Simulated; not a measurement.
# 4 H2O + 1 SH2 in a periodic box: molecular dynamics, part 3 of 3

Aim: see how the packed molecules move, order and perhaps react. The start is relaxed first. Runs: 300 steps of 0.5 fs under a Langevin thermostat at 1000 K; 400 steps of 0.5 fs at constant energy, with velocities drawn for 1000 K. The molecules were packed at random to 0.979 g/cm³.

DFT PBE, plane waves, PAW, scalar-relativistic, no spin polarisation. Earlier steps stand in the parts before.

### Step 11. Frames from the trajectory

Extended XYZ, with forces in eV/Å:

```xyz
15
Lattice="5.646 0.000 0.000 0.000 5.646 0.000 0.000 0.000 5.646" Properties=species:S:1:pos:R:3:forces:R:3 pbc="T T T" time_fs=28.5 T=795 dE=0.3717
O     4.316    3.495   -0.588    1.913    1.780    0.477
H     5.176    4.118   -0.431   -2.293   -2.005   -0.688
H     4.522    2.600   -0.921    0.262    0.736    0.209
O     2.557    1.415    4.294    1.189   -0.119    0.193
H     2.850    1.224    5.240   -0.010    0.152   -1.700
H     3.311    1.259    3.658   -0.810    0.074    1.039
O     4.407    0.692    1.452   -3.462    0.485    1.084
H     5.306    0.593    1.308    3.087   -0.245   -0.483
H     4.123   -0.221    1.593   -0.139   -0.269   -0.113
O     0.386    0.084   -0.581   -0.401   -1.746   -2.693
H     0.282   -0.077   -1.628    1.008    0.091    2.411
H     0.098    0.986   -0.535   -0.264    1.249    0.274
S     1.350    4.395    2.426    1.520   -1.648    2.387
H     1.995    5.197    1.666    0.766    1.386   -1.507
H     2.622    4.263    3.222   -2.366    0.081   -0.889
15
Lattice="5.646 0.000 0.000 0.000 5.646 0.000 0.000 0.000 5.646" Properties=species:S:1:pos:R:3:forces:R:3 pbc="T T T" time_fs=57.0 T=901 dE=0.1819
O     4.403    3.525   -0.503    1.731    1.185    0.592
H     5.294    4.004   -0.221   -2.487   -1.694   -0.110
H     4.165    2.807    0.128    0.615    0.516   -0.184
O     2.847    1.129    4.295    1.761   -0.082   -0.405
H     3.693    0.929    4.805   -1.119    0.467   -0.839
H     3.203    1.266    3.371   -0.379   -0.101    1.084
O     4.292    0.635    1.321   -2.350    0.112    1.179
H     5.023    0.498    0.739    2.135    0.047   -1.164
H     3.721   -0.026    0.888   -0.291   -0.175    0.380
O     0.341    0.271   -0.561   -4.173   -2.756   -2.673
H     0.228   -0.482   -1.367    1.457    2.850    2.049
H     1.194    0.388   -0.247    3.214    0.121   -0.028
S     1.222    4.495    2.419    2.212   -0.833    1.935
H     2.274    5.339    2.159   -0.722   -0.087    0.031
H     2.126    4.033    3.536   -1.603    0.429   -1.848
15
Lattice="5.646 0.000 0.000 0.000 5.646 0.000 0.000 0.000 5.646" Properties=species:S:1:pos:R:3:forces:R:3 pbc="T T T" time_fs=85.5 T=917 dE=0.1492
O     4.484    3.520   -0.320    0.540    1.537    2.831
H     5.091    4.152    0.214   -0.153   -1.048   -1.958
H     3.876    3.461    0.464   -0.295   -0.836   -1.011
O     3.248    0.931    4.177    0.041    1.629   -0.790
H     3.961    1.586    4.397   -0.539   -0.473    0.255
H     2.930    1.337    3.337    0.414   -0.394    0.202
O     3.936    0.587    1.311   -2.261   -0.493    2.031
H     4.691    0.756    0.806    2.359    0.285   -1.795
H     3.610   -0.294    1.065   -0.025    0.418   -0.123
O     0.551    0.354   -0.624   -4.404   -1.938   -1.675
H     0.010    0.231   -1.546    1.938    0.278    2.928
H     1.257    0.927   -0.790    2.168    1.518   -0.525
S     1.108    4.504    2.408    2.408    0.291    1.547
H     2.001    5.441    3.100   -1.337   -1.394   -1.257
H     1.774    3.561    3.213   -0.853    0.619   -0.660
15
Lattice="5.646 0.000 0.000 0.000 5.646 0.000 0.000 0.000 5.646" Properties=species:S:1:pos:R:3:forces:R:3 pbc="T T T" time_fs=114.5 T=997 dE=0.0026
O     4.513    3.498   -0.079   -0.901   -0.663   -0.307
H     5.260    4.112   -0.180   -0.039    0.038    0.985
H     4.309    3.185    0.834    0.802    0.674   -0.794
O     3.543    1.072    3.880   -1.371   -1.006    1.068
H     3.357    1.948    4.184    0.019    1.248    0.598
H     4.287    1.167    3.315    0.933    0.002   -0.979
O     3.666    0.571    1.357   -2.159   -0.095    1.663
H     4.358    0.574    0.762    3.147    0.146   -2.232
H     3.009    0.143    0.807   -0.598   -0.359    0.009
O     0.599    0.447   -0.486   -1.388   -1.610   -2.944
H     0.591    0.061   -1.487   -0.686    0.881    2.130
H     1.532    0.540   -0.505    2.041    0.578    0.606
S     1.044    4.433    2.353    2.351    2.854   -1.418
H     2.242    4.897    3.024   -1.424   -0.664   -0.810
H     0.685    3.659    3.268   -0.727   -2.022    2.427
15
Lattice="5.646 0.000 0.000 0.000 5.646 0.000 0.000 0.000 5.646" Properties=species:S:1:pos:R:3:forces:R:3 pbc="T T T" time_fs=143.0 T=1242 dE=-0.4439
O     4.530    3.459    0.105   -0.495   -2.007   -0.432
H     4.934    4.305    0.202    0.981    1.185    0.358
H     5.192    2.808    0.421   -0.279    0.627    0.032
O     3.683    1.428    3.785   -2.111    0.402    0.811
H     4.441    1.687    4.272    1.330    0.677    0.538
H     3.895    0.877    3.049    0.608   -0.622   -1.269
O     3.556    0.465    1.188   -0.002    0.250    3.011
H     3.757    0.476    0.297    0.986    0.189   -3.283
H     2.721    0.019    1.221   -1.073   -0.731    0.394
O     0.668    0.416   -0.356   -1.403   -0.141   -0.348
H     0.409    0.429   -1.311    1.032   -0.035    0.681
H     1.560    0.752   -0.242    0.429    0.340   -0.651
S     1.004    4.392    2.336    1.401    1.133   -2.059
H     1.892    3.449    2.628    0.670   -0.264    0.133
H     0.230    3.913    3.202   -2.074   -1.003    2.083
15
Lattice="5.646 0.000 0.000 0.000 5.646 0.000 0.000 0.000 5.646" Properties=species:S:1:pos:R:3:forces:R:3 pbc="T T T" time_fs=171.5 T=931 dE=0.1189
O     4.620    3.398    0.176   -0.765   -0.211   -0.781
H     5.079    3.876    0.840    0.513    2.628    1.218
H     5.135    2.650    0.434    0.131   -2.444   -0.572
O     3.775    1.841    3.810   -1.192    0.469    1.311
H     4.502    1.246    3.793    1.408   -1.152    0.330
H     3.675    2.064    2.906   -0.367    0.299   -1.917
O     3.454    0.275    1.020    2.538    1.548    0.879
H     2.859    0.309    0.311   -1.353    0.041   -1.581
H     3.112   -0.347    1.626   -0.864   -1.276    1.162
O     0.755    0.466   -0.392    1.714    0.914   -0.479
H     1.520   -0.011   -0.810   -1.107   -0.066   -0.089
H     1.200    1.356   -0.324   -0.741   -0.654   -0.006
S     0.940    4.301    2.359   -1.023    1.283    0.035
H     1.457    3.195    2.749    1.182   -1.742    0.416
H    -0.091    3.961    3.182   -0.074    0.363    0.073
15
Lattice="5.646 0.000 0.000 0.000 5.646 0.000 0.000 0.000 5.646" Properties=species:S:1:pos:R:3:forces:R:3 pbc="T T T" time_fs=200.0 T=1285 dE=-0.5248
O     4.691    3.314    0.233   -0.340    2.320   -1.627
H     5.393    3.389    0.863    0.777   -0.395    1.263
H     4.266    2.487    0.247   -0.360   -1.885    0.468
O     3.803    2.149    3.631   -0.516    0.632    0.538
H     4.049    1.492    4.292    0.311   -0.293    0.249
H     3.766    1.643    2.829   -0.016   -0.758   -1.313
O     3.425    0.188    1.023    0.204    1.095   -0.031
H     2.537    0.552    0.882   -0.420   -0.090   -0.388
H     3.272   -0.439    1.727    0.055   -0.715    0.406
O     0.918    0.603   -0.557    0.429    0.425   -1.093
H     0.777   -0.226   -1.097    0.469    1.092    0.453
H     1.385    1.252   -1.173   -0.709   -1.253    0.811
S     0.869    4.194    2.487   -0.394   -0.939    2.133
H     1.588    3.105    2.981   -0.234    0.838   -0.390
H    -0.025    4.042    3.625    0.743   -0.072   -1.481
```

On run 2: The temperature starts at 1000 K and averages 928 K in the second half, where it ranges from 646 to 1346 K. The total energy strays from its start by at most 0.81 meV/atom, 0.7 % of the mean kinetic energy, so a step of 0.5 fs is short enough over this time. Over the second half H atoms stand 1.9 Å (root mean square) from where they began, and the farthest move is 3.0 Å.

### Step 12. Results

The summary covers parts 1 to 3.

| quantity | value |
| --- | --- |
| relaxation of the start | 14 moves, 2.615 eV lower |
| run 1: length | 300 steps of 0.5 fs |
| run 1: temperature, first and last step | 933 and 928 K |
| run 1: temperature, second half | mean 1101 K, from 684 to 1446 K |
| run 1: potential energy, second half | +100 meV/atom from this run's first step |
| run 1: mean square displacement, second half | H 1.5, S 0.795, O 0.771 Å² |
| run 2: length | 400 steps of 0.5 fs |
| run 2: temperature, first and last step | 1000 and 1285 K |
| run 2: temperature, second half | mean 928 K, from 646 to 1346 K |
| run 2: potential energy, second half | +8 meV/atom from this run's first step |
| run 2: largest change of the total energy | 0.81 meV/atom |
| run 2: mean square displacement, second half | H 3.7, O 1.0, S 0.300 Å² |

In words: Mean temperatures of the second halves: 1101 K, 928 K. In the last run: over the second half H atoms stand 1.9 Å (root mean square) from where they began, and the farthest move is 3.0 Å. 200 fs on 15 atoms is far too short and small for converged averages. The nuclei move classically, without zero-point motion, which matters most for hydrogen. Accuracy level and mesh were kept low to afford the steps.

Wall times with 15 atoms in the input: PBE relaxation, 8.6 s; PBE dynamics run (2 runs), 2.4 to 2.6 min each. They ran on one thread of Intel Xeon 6975P-C (Granite Rapids). Launch command: `dft run input.yaml --threads 1 --pin off --max-ram 3072MiB --backend cpu --events-out ev --progress --plain --runs-dir out`. This isn't a like-for-like benchmark. The hosts were shared, and the program was a development build.
